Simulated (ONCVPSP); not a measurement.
# Pb: generating and testing an ONCV potential

Task: generate the file, and judge it by its errors in other configurations, its logarithmic derivatives, its ghosts and its cutoff.

The numbers are computed with ONCVPSP 4.0.1.1 (patched build) (PBE, scalar-relativistic, spin-unpolarised reference atom).

## Step 1: Starting point

Typed settings, in words:

```
element                 : lead (Pb, Z = 82)
type                    : optimised norm-conserving Vanderbilt (ONCV)
frozen core             : [Xe]
valence charge          : 28
reference configuration : 4f14 5d10 6s2 (charge +2)
partial waves           : 6s: rc 1.90 bohr, ncon 4, nbas 8, qcut 3 1/bohr, 2 projectors, debl 0.4 Ha; p scattering state at 0.22 Ha: rc 1.85 bohr, ncon 4, nbas 8, qcut 5 1/bohr, 2 projectors, debl 2.3 Ha; 5d: rc 1.50 bohr, ncon 3, nbas 7, qcut 11.2 1/bohr, 2 projectors, debl 1.3 Ha; 4f: rc 0.65 bohr, ncon 4, nbas 8, qcut 26.7 1/bohr, 3 projectors, debl 0.4 Ha
local potential         : polynomial inside 0.55 bohr (lpopt 5, dvloc0 -1 Ha)
core correction         : not asked for
```

The outer shells as boxes (Hund's rule for the drawing; the calculation is spin-unpolarised):

```
[Xe] core
4f [↑↓][↑↓][↑↓][↑↓][↑↓][↑↓][↑↓]
5d [↑↓][↑↓][↑↓][↑↓][↑↓]
6s [↑↓]
```

## Step 2: The generation run

Pb.dat

```
# ATOM AND REFERENCE CONFIGURATION
# atsym  z   nc   nv     iexc    psfile
  Pb 82.00   11    3        4      upf
#
#   n    l    f
    1    0    2.00
    2    0    2.00
    2    1    6.00
    3    0    2.00
    3    1    6.00
    3    2   10.00
    4    0    2.00
    4    1    6.00
    4    2   10.00
    5    0    2.00
    5    1    6.00
    4    3   14.00
    5    2   10.00
    6    0    2.00
#
# PSEUDOPOTENTIAL AND OPTIMIZATION
# lmax
    3
#
#   l,   rc,      ep,       ncon, nbas, qcut
    0    1.90    0.00    4    8    3.00
    1    1.85    0.22    4    8    5.00
    2    1.50    0.00    3    7   11.20
    3    0.65    0.00    4    8   26.70
#
# LOCAL POTENTIAL
# lloc, lpopt,  rc(5),   dvloc0
    4    5    0.55   -1.00
#
# VANDERBILT-KLEINMAN-BYLANDER PROJECTORs
# l, nproj, debl
    0    2    0.40
    1    2    2.30
    2    2    1.30
    3    3    0.40
#
# MODEL CORE CHARGE
# icmod, fcfact, rcfact
    0    0.00    0.00
#
# LOG DERIVATIVE ANALYSIS
# epsh1, epsh2, depsh
   -7.00    5.00    0.04
#
# OUTPUT GRID
# rlmax, drl
    6.00    0.01
#
# TEST CONFIGURATIONS
# ncnf
    4
# nvcnf
#   n    l    f
    4
    4    3   14.00
    5    2   10.00
    6    0    2.00
    6    1    2.00
#
    4
    4    3   14.00
    5    2   10.00
    6    0    2.00
    6    1    1.00
#
    3
    4    3   14.00
    5    2   10.00
    6    0    1.00
#
    4
    4    3   14.00
    5    2    9.00
    6    0    2.00
    6    1    2.00
#
```

Run with:

```bash
$ oncvpsp.x < Pb.dat > Pb.out
```

What the program wrote to Pb.out (without the consistency checks and plot data):

```text
ONCVPSP  (Optimized Norm-Conservinng Vanderbilt PSeudopotential)
scalar-relativistic version 4.0.1.1, modified

#   n    l    f        energy (Ha)
    1    0    2.00    -3.2396559E+03
    2    0    2.00    -5.7994729E+02
    2    1    6.00    -4.9744129E+02
    3    0    2.00    -1.3968722E+02
    3    1    6.00    -1.1603586E+02
    3    2   10.00    -9.1942544E+01
    4    0    2.00    -3.2104200E+01
    4    1    6.00    -2.4355186E+01
    4    2   10.00    -1.5394118E+01
    5    0    2.00    -5.9142263E+00
    5    1    6.00    -3.7709506E+00
    4    3   14.00    -5.5010543E+00
    5    2   10.00    -1.3908420E+00
    6    0    2.00    -1.0085127E+00

Reference configufation results
  iterations    20
  all-electron total energy (Ha)   -2.08811717D+04

Begin loop to  construct optimized pseudo wave functions
and semi-local pseudopoentials for all angular momenta

WARNING wellstate: negative energy specified for n= 7 l=  0
WARNING scattering state with energy  0.25000000
WARNING will be used for the first projector

   Wellstate for l =  0  n =  7
     eigenvalue =   0.2500
     asymptotic potential =   0.7500
     half-point radius =  2.9831

Calculating optimized projector #   1

 for l=   0

    Fraction of norm inside rc  0.373749
    Optimizing pswf for qcut=   2.99 a_B^-1,  ecut=   4.47 Ha
    Residual kinetic energy error=  1.08D-02 Ha

    Energy error per electron        Cutoff
         Ha          eV             Ha
         0.01000     0.27211        4.61
         0.00100     0.02721       19.31
         0.00010     0.00272       42.23
         0.00001     0.00027       49.15

Calculating optimized projector #   2

 for l=   0

    Fraction of norm inside rc  0.120712
    Optimizing pswf for qcut=   2.99 a_B^-1,  ecut=   4.47 Ha
    Residual kinetic energy error=  1.93D-02 Ha

    Energy error per electron        Cutoff
         Ha          eV             Ha
         0.01000     0.27211        5.34
         0.00100     0.02721       23.89
         0.00010     0.00272       61.94
         0.00001     0.00027       71.22

WARNING wellstate: moderately localized bound state found for n= 6 l=  1
WARNING scattering state with energy  0.05000000
WARNING will be used for the first projector

   Wellstate for l =  1  n =  7
     eigenvalue =   0.0500
     asymptotic potential =   0.5500
     half-point radius =  4.8243

   Wellstate for l =  1  n =  8
     eigenvalue =   2.3500
     asymptotic potential =   2.8500
     half-point radius =  3.4238

Calculating optimized projector #   1

 for l=   1

    Fraction of norm inside rc  0.086513
    Optimizing pswf for qcut=   5.00 a_B^-1,  ecut=  12.50 Ha
    Residual kinetic energy error=  6.78D-04 Ha

    Energy error per electron        Cutoff
         Ha          eV             Ha
         0.01000     0.27211        3.65
         0.00100     0.02721       10.97
         0.00010     0.00272       53.03
         0.00001     0.00027       64.90

Calculating optimized projector #   2

 for l=   1

    Fraction of norm inside rc  0.086711
    Optimizing pswf for qcut=   5.00 a_B^-1,  ecut=  12.50 Ha
    Residual kinetic energy error=  2.60D-03 Ha

    Energy error per electron        Cutoff
         Ha          eV             Ha
         0.01000     0.27211        9.95
         0.00100     0.02721       15.45
         0.00010     0.00272       70.97
         0.00001     0.00027       83.14

WARNING wellstate: negative energy specified for n= 6 l=  2
WARNING scattering state with energy  0.25000000
WARNING will be used for the first projector

   Wellstate for l =  2  n =  6
     eigenvalue =   0.2500
     asymptotic potential =   0.7500
     half-point radius =  2.6210

Calculating optimized projector #   1

 for l=   2

    Fraction of norm inside rc  0.718058
    Optimizing pswf for qcut=  11.19 a_B^-1,  ecut=  62.61 Ha
    Residual kinetic energy error=  3.90D-08 Ha

    Energy error per electron        Cutoff
         Ha          eV             Ha
         0.01000     0.27211       19.84
         0.00100     0.02721       24.70
         0.00010     0.00272       30.14
         0.00001     0.00027       46.18

Calculating optimized projector #   2

 for l=   2

    Fraction of norm inside rc  0.085120
    Optimizing pswf for qcut=  11.19 a_B^-1,  ecut=  62.61 Ha
    Residual kinetic energy error=  8.19D-09 Ha

    Energy error per electron        Cutoff
         Ha          eV             Ha
         0.01000     0.27211       17.40
         0.00100     0.02721       22.74
         0.00010     0.00272       27.24
         0.00001     0.00027       42.46

WARNING wellstate: negative energy specified for n= 5 l=  3
WARNING scattering state with energy  0.25000000
WARNING will be used for the first projector

   Wellstate for l =  3  n =  5
     eigenvalue =   0.2500
     asymptotic potential =   0.7500
     half-point radius =  3.1683

   Wellstate for l =  3  n =  6
     eigenvalue =   0.6500
     asymptotic potential =   1.1500
     half-point radius =  4.5352

Calculating optimized projector #   1

 for l=   3

    Fraction of norm inside rc  0.851578
    Optimizing pswf for qcut=  26.69 a_B^-1,  ecut= 356.16 Ha
    Residual kinetic energy error=  2.21D-05 Ha

    Energy error per electron        Cutoff
         Ha          eV             Ha
         0.01000     0.27211      281.11
         0.00100     0.02721      311.97
         0.00010     0.00272      338.36
         0.00001     0.00027      497.10

Calculating optimized projector #   2

 for l=   3

    Fraction of norm inside rc  0.007900
    Optimizing pswf for qcut=  26.69 a_B^-1,  ecut= 356.16 Ha
    Residual kinetic energy error=  1.70D-06 Ha

    Energy error per electron        Cutoff
         Ha          eV             Ha
         0.01000     0.27211      209.79
         0.00100     0.02721      264.65
         0.00010     0.00272      304.79
         0.00001     0.00027      335.04

Calculating optimized projector #   3

 for l=   3

    Fraction of norm inside rc  0.007635
    Optimizing pswf for qcut=  26.69 a_B^-1,  ecut= 356.16 Ha
    Residual kinetic energy error=  1.76D-06 Ha

    Energy error per electron        Cutoff
         Ha          eV             Ha
         0.01000     0.27211      210.72
         0.00100     0.02721      263.72
         0.00010     0.00272      303.53
         0.00001     0.00027      333.35

Construct Vanderbilt / Kleinmman-Bylander projectors

B matrix Hermiticity error, ll=   0
   1   2    1.0469E-04

  Orthonormal projector coefficients  2.3955E+01  2.4912E+00

B matrix Hermiticity error, ll=   1
   1   2    1.1378E-04

  Orthonormal projector coefficients  3.6573E+01  5.3351E+00

B matrix Hermiticity error, ll=   2
   1   2    2.5472E-04

  Orthonormal projector coefficients  2.1306E+01  1.3753E+00

B matrix Hermiticity error, ll=   3
   1   2    1.1981E-03
   1   3   -1.2637E-03
   2   3    1.0042E-05

  Orthonormal projector coefficients -2.5045E+02 -4.3550E+01 -1.0863E+01

Pseudoatom total energy -454.201702

Diagnostic tests using Vanderbilt-Kleinman-Bylander pseudopotentials
  1 or more projectors used as specified by nproj input data

   l    rcore       rmatch      e in        delta e   norm test  slope test

   0   1.9049579   1.9627965  -1.0085127  -0.0000027   1.0000591   1.0001354
   0   1.9049579   1.9627965   0.2500000   0.0000038   1.0002419   1.0002419

   1   1.8599165   1.9163876   0.0500000   0.0000178   1.0002897   1.0002897
run_diag: lschvkbbe ERROR   2   2   1  60  2.35000001E+00  2.06500001E+00
   1   1.8599165   1.9163876   2.3500000  -0.2850000   0.0170883   0.0246574

   2   1.5085653   1.5543687  -1.3908420  -0.0000111   1.0001534   1.0001704
   2   1.5085653   1.5543687   0.2500000   0.0000008   1.0004453   1.0004453

   3   0.6529002   0.6727237  -5.5010543  -0.0003122   1.0008985   1.0009249
   3   0.6529002   0.6727237   0.2500000  -0.0001100   1.0014794   1.0014794
   3   0.6529002   0.6727237   0.6500000  -0.0000334   1.0014868   1.0014868

 Testing for bound ghosts
   n   l    E NL Schr. Eq   E Basis Diag.   E Cutoff

       0                      -52.669286     71.81  WARNING - GHOST(-)
       0                      -10.710739     71.81  WARNING - GHOST(-)
   1   0       -1.008515       -1.007363     71.81

       1                       -9.688019     86.90  WARNING - GHOST(-)
       1                       -2.799565     86.90  WARNING - GHOST(-)
   2   1       -0.630482       -0.617487     86.90

   3   2       -1.390853       -1.390467    113.59

   4   3       -5.501366       -5.500564   1159.41

 Testing for highly-localized positive-energy ghosts
       l    <radius>/rc     E Basis Diag.   E Cutoff

       2        0.825533        6.331485    113.59  WARNING - GHOST(+)

       3        0.451193        2.739331   1159.41  WARNING - GHOST(+)

Test configuration 0

   n   l     f        eae           eps        diff
   1   0  2.0000-3239.65592507
   2   0  2.0000 -579.94728826
   2   1  6.0000 -497.44129063
   3   0  2.0000 -139.68721944
   3   1  6.0000 -116.03586365
   3   2 10.0000  -91.94254402
   4   0  2.0000  -32.10419988
   4   1  6.0000  -24.35518634
   4   2 10.0000  -15.39411758
   5   0  2.0000   -5.91422626
   5   1  6.0000   -3.77095058
   4   3 14.0000   -5.50105429   -5.50136646   -3.12D-04
   5   2 10.0000   -1.39084196   -1.39085301   -1.11D-05
   6   0  2.0000   -1.00851265   -1.00851531   -2.66D-06

    Total energies and differences
      AE_ref= -2.08811717D+04  AE_tst= -2.08811717D+04  dif=  0.00D+00
      PS_ref= -4.54201702D+02  PS_tst= -4.54201702D+02  dif=  3.41D-13
      PSP excitation error= -3.41D-13

Test configuration 1

   n   l     f        eae           eps        diff
   1   0  2.0000-3239.03445423
   2   0  2.0000 -579.32866961
   2   1  6.0000 -496.82245232
   3   0  2.0000 -139.06925552
   3   1  6.0000 -115.41787571
   3   2 10.0000  -91.32467310
   4   0  2.0000  -31.48655995
   4   1  6.0000  -23.73758743
   4   2 10.0000  -14.77662339
   5   0  2.0000   -5.29784881
   5   1  6.0000   -3.15438321
   4   3 14.0000   -4.88367876   -4.89023689   -6.56D-03
   5   2 10.0000   -0.77824862   -0.77937501   -1.13D-03
   6   0  2.0000   -0.44247095   -0.44277256   -3.02D-04
   6   1  2.0000   -0.12853929   -0.12830750    2.32D-04

    Total energies and differences
      AE_ref= -2.08811717D+04  AE_tst= -2.08819075D+04  dif= -7.36D-01
      PS_ref= -4.54201702D+02  PS_tst= -4.54936990D+02  dif= -7.35D-01
      PSP excitation error= -4.55D-04

Test configuration 2

   n   l     f        eae           eps        diff
   1   0  2.0000-3239.31894274
   2   0  2.0000 -579.61223514
   2   1  6.0000 -497.10609266
   3   0  2.0000 -139.35262244
   3   1  6.0000 -115.70125137
   3   2 10.0000  -91.60800694
   4   0  2.0000  -31.76984434
   4   1  6.0000  -24.02086295
   4   2 10.0000  -15.05986909
   5   0  2.0000   -5.58083460
   5   1  6.0000   -3.43752466
   4   3 14.0000   -5.16689211   -5.17168027   -4.79D-03
   5   2 10.0000   -1.06031038   -1.06107908   -7.69D-04
   6   0  2.0000   -0.70661687   -0.70681839   -2.02D-04
   6   1  1.0000   -0.36222222   -0.36183593    3.86D-04

    Total energies and differences
      AE_ref= -2.08811717D+04  AE_tst= -2.08816658D+04  dif= -4.94D-01
      PS_ref= -4.54201702D+02  PS_tst= -4.54695537D+02  dif= -4.94D-01
      PSP excitation error= -2.53D-04

Test configuration 3

   n   l     f        eae           eps        diff
   1   0  2.0000-3240.10002336
   2   0  2.0000 -580.38714100
   2   1  6.0000 -497.88124369
   3   0  2.0000 -140.12685362
   3   1  6.0000 -116.47550149
   3   2 10.0000  -92.38198669
   4   0  2.0000  -32.54357021
   4   1  6.0000  -24.79442974
   4   2 10.0000  -15.83313271
   5   0  2.0000   -6.35113799
   5   1  6.0000   -4.20697571
   4   3 14.0000   -5.93987984   -5.92646037    1.34D-02
   5   2 10.0000   -1.81672019   -1.81469230    2.03D-03
   6   0  1.0000   -1.37769866   -1.37671438    9.84D-04

    Total energies and differences
      AE_ref= -2.08811717D+04  AE_tst= -2.08799807D+04  dif=  1.19D+00
      PS_ref= -4.54201702D+02  PS_tst= -4.53010599D+02  dif=  1.19D+00
      PSP excitation error= -4.36D-05

Test configuration 4

   n   l     f        eae           eps        diff
   1   0  2.0000-3239.54957850
   2   0  2.0000 -579.84933343
   2   1  6.0000 -497.34301449
   3   0  2.0000 -139.58640151
   3   1  6.0000 -115.93496710
   3   2 10.0000  -91.84263098
   4   0  2.0000  -32.00053905
   4   1  6.0000  -24.25129003
   4   2 10.0000  -15.29021116
   5   0  2.0000   -5.79696752
   5   1  6.0000   -3.64211405
   4   3 14.0000   -5.39646270   -5.42842003   -3.20D-02
   5   2  9.0000   -1.23099591   -1.23861894   -7.62D-03
   6   0  2.0000   -0.79233867   -0.79191372    4.25D-04
   6   1  2.0000   -0.41566433   -0.41486371    8.01D-04

    Total energies and differences
      AE_ref= -2.08811717D+04  AE_tst= -2.08809093D+04  dif=  2.62D-01
      PS_ref= -4.54201702D+02  PS_tst= -4.53934338D+02  dif=  2.67D-01
      PSP excitation error= -4.90D-03
```

It took 9.9 s on 1 thread of Neoverse-N1, shared host.

The projector energies used in the s channel were -1.009, 0.250 Ha; the program set a typed value aside. The projector energies used in the p channel were 0.050, 2.350 Ha; the program set a typed value aside. The projector energies used in the d channel were -1.391, 0.250 Ha; the program set a typed value aside. The projector energies used in the f channel were -5.501, 0.250, 0.650 Ha; the program set a typed value aside.

All-electron and pseudo partial waves u(r) = r·R(r), from the program's wave files:

```
r (bohr)   4f AE   4f PS
   0.095  0.2646  0.0559
   0.190  0.9997  0.5780
   0.285  1.4570  1.4106
   0.380  1.5198  1.7068
   0.475  1.3622  1.4510
   0.570  1.1289  1.1359
   0.665  0.8948  0.8940
   0.760  0.6904  0.6898
   0.855  0.5234  0.5229
   0.950  0.3921  0.3918
   1.045  0.2913  0.2911
   1.140  0.2152  0.2150
   1.235  0.1585  0.1583
   1.330  0.1164  0.1163
   1.425  0.0854  0.0853
   1.520  0.0626  0.0625
   1.615  0.0459  0.0458
   1.710  0.0336  0.0336
   1.805  0.0246  0.0246
   1.900  0.0180  0.0180
   1.995  0.0132  0.0132
   2.090  0.0097  0.0097
   2.185  0.0071  0.0071
   2.280  0.0052  0.0052
   2.375  0.0038  0.0038
   2.470  0.0028  0.0028
```

## Step 3: Transferability, from the output's test configurations

Energies count from the reference configuration 4f14 5d10 6s2; the error is all-electron less pseudo.

| valence configuration | charge | ΔE all-electron (eV) | error AE − PS (meV) |
| --- | --- | --- | --- |
| 4f14 5d10 6s2 6p2 | 0 | -20.021 | -12 |
| 4f14 5d10 6s2 6p1 | +1 | -13.445 | -6.9 |
| 4f14 5d10 6s1 | +3 | 32.410 | -1.2 |
| 4f14 5d9 6s2 6p2 | +1 | 7.142 | -133 |

## Step 4: Does it scatter like the atom?

Taken from the files of the generation run. The phase is arctan(r·R′/R) of the radial function R, unwrapped, with energies in Ha. A pole is an energy at which the radial function vanishes at the test radius. The pseudo phase is shifted by a multiple of π to meet the all-electron one at the reference energy. Levels narrower than the energy grid can be missing from the poles. The last column is the largest difference on the grid between −0.5 and +0.5 Ha.

```tsv
channel	radius (bohr)	reference (Ha)	poles AE	poles PS	window around the reference with phases within 0.05 rad (Ha)	largest difference near zero (rad)
s	1.93	-1.01	-5.88, 1.61	1.58, 4.60	-5.6 to 2.9	0.000
p	1.88	0.05	-3.64, 3.54	-2.70, 3.55	above -2.1	0.001
d	1.53	-1.39	0.11	0.11	below 4.0	0.000
f	0.66	-5.50	-1.83	-1.83, 2.44	below 2.4	0.000
```

Phases (rad) along the scan:

| E (Ha) | p AE | p PS | f AE | f PS |
| --- | --- | --- | --- | --- |
| -6.96 | 1.372 | 1.379 | 2.257 | 2.257 |
| -6.32 | 1.353 | 1.364 | 2.085 | 2.085 |
| -5.68 | 1.326 | 1.345 | 1.954 | 1.954 |
| -5.04 | 1.280 | 1.319 | 1.854 | 1.854 |
| -4.40 | 1.151 | 1.280 | 1.774 | 1.774 |
| -3.76 | -1.404 | 1.208 | 1.710 | 1.710 |
| -3.12 | -1.772 | 0.858 | 1.657 | 1.657 |
| -2.48 | -1.880 | -1.759 | 1.611 | 1.611 |
| -1.84 | -2.008 | -1.974 | 1.571 | 1.571 |
| -1.20 | -2.250 | -2.235 | 1.536 | 1.536 |
| -0.56 | -2.881 | -2.876 | 1.503 | 1.503 |
| 0.08 | -3.865 | -3.865 | 1.473 | 1.473 |
| 0.72 | -4.311 | -4.311 | 1.444 | 1.444 |
| 1.36 | -4.492 | -4.491 | 1.417 | 1.417 |
| 2.00 | -4.587 | -4.587 | 1.389 | 1.389 |
| 2.64 | -4.649 | -4.649 | 1.362 | -1.780 |
| 3.28 | -4.696 | -4.695 | 1.334 | -1.807 |
| 3.92 | -4.736 | -4.734 | 1.305 | -1.836 |
| 4.56 | -4.775 | -4.772 | 1.275 | -1.866 |

## Step 5: Plane-wave cutoff and ghosts

From the same output: the cutoffs (Ha) at which the residual kinetic energy of the hardest occupied pseudo-wave falls to 1 and 0.1 mHa per electron are 312 Ha and 338 Ha.

The program's own ghost test: GHOST(-) flagged for s at -1433.2 eV, s at -291.5 eV, p at -263.6 eV, p at -76.2 eV; GHOST(+) flagged for d at 172.3 eV, f at 74.5 eV.

Cutoff (Ha) at which the first wave of each channel reaches a given error (Ha per electron):

| error | s | p | d | f |
| --- | --- | --- | --- | --- |
| 1.0e-02 | 4.6 | 3.7 | 19.8 | 281.1 |
| 3.2e-03 | 8.9 | 5.3 | 22.4 | 298.2 |
| 1.0e-03 | 19.3 | 11.0 | 24.7 | 312.0 |
| 3.2e-04 | 36.3 | 30.0 | 26.8 | 326.5 |
| 1.0e-04 | 42.2 | 53.0 | 30.1 | 338.4 |
| 3.2e-05 | 46.2 | 59.0 | 41.1 | 350.5 |
| 1.0e-05 | 49.2 | 64.9 | 46.2 | 497.1 |

## Step 6: Summary of results

| quantity | value |
| --- | --- |
| cutoffs for 1 and 0.1 mHa per electron, occupied waves | 312 Ha and 338 Ha |
| bound ghosts | s at -1433.20 eV, s at -291.45 eV, p at -263.62 eV, p at -76.18 eV |
| GHOST(+) flags | d at 172 eV, f at 75 eV |
| largest test error (AE − PS) | -133 meV, for 4f14 5d9 6s2 6p2 |
| largest phase difference near zero energy, channels read | 0.001 rad |
| projector energies reset by the program | s: -1.009, 0.250 Ha; p: 0.050, 2.350 Ha; d: -1.391, 0.250 Ha; f: -5.501, 0.250, 0.650 Ha |

A bound ghost (s, p) makes it unfit for use: electrons can fall into a state that the atom doesn't have. By total energies transferability is poor: the largest error is 133 meV on 7.1 eV, for 4f14 5d9 6s2 6p2. By its cutoff, 312 Ha for the looser tolerance, it is very hard. At the looser tolerance the 4f wave is the slowest; 5d needs 25 Ha. Near zero energy the phases of the channels with partial waves agree within 0.001 rad. The program also flags highly localised states, GHOST(+) (d, f). 
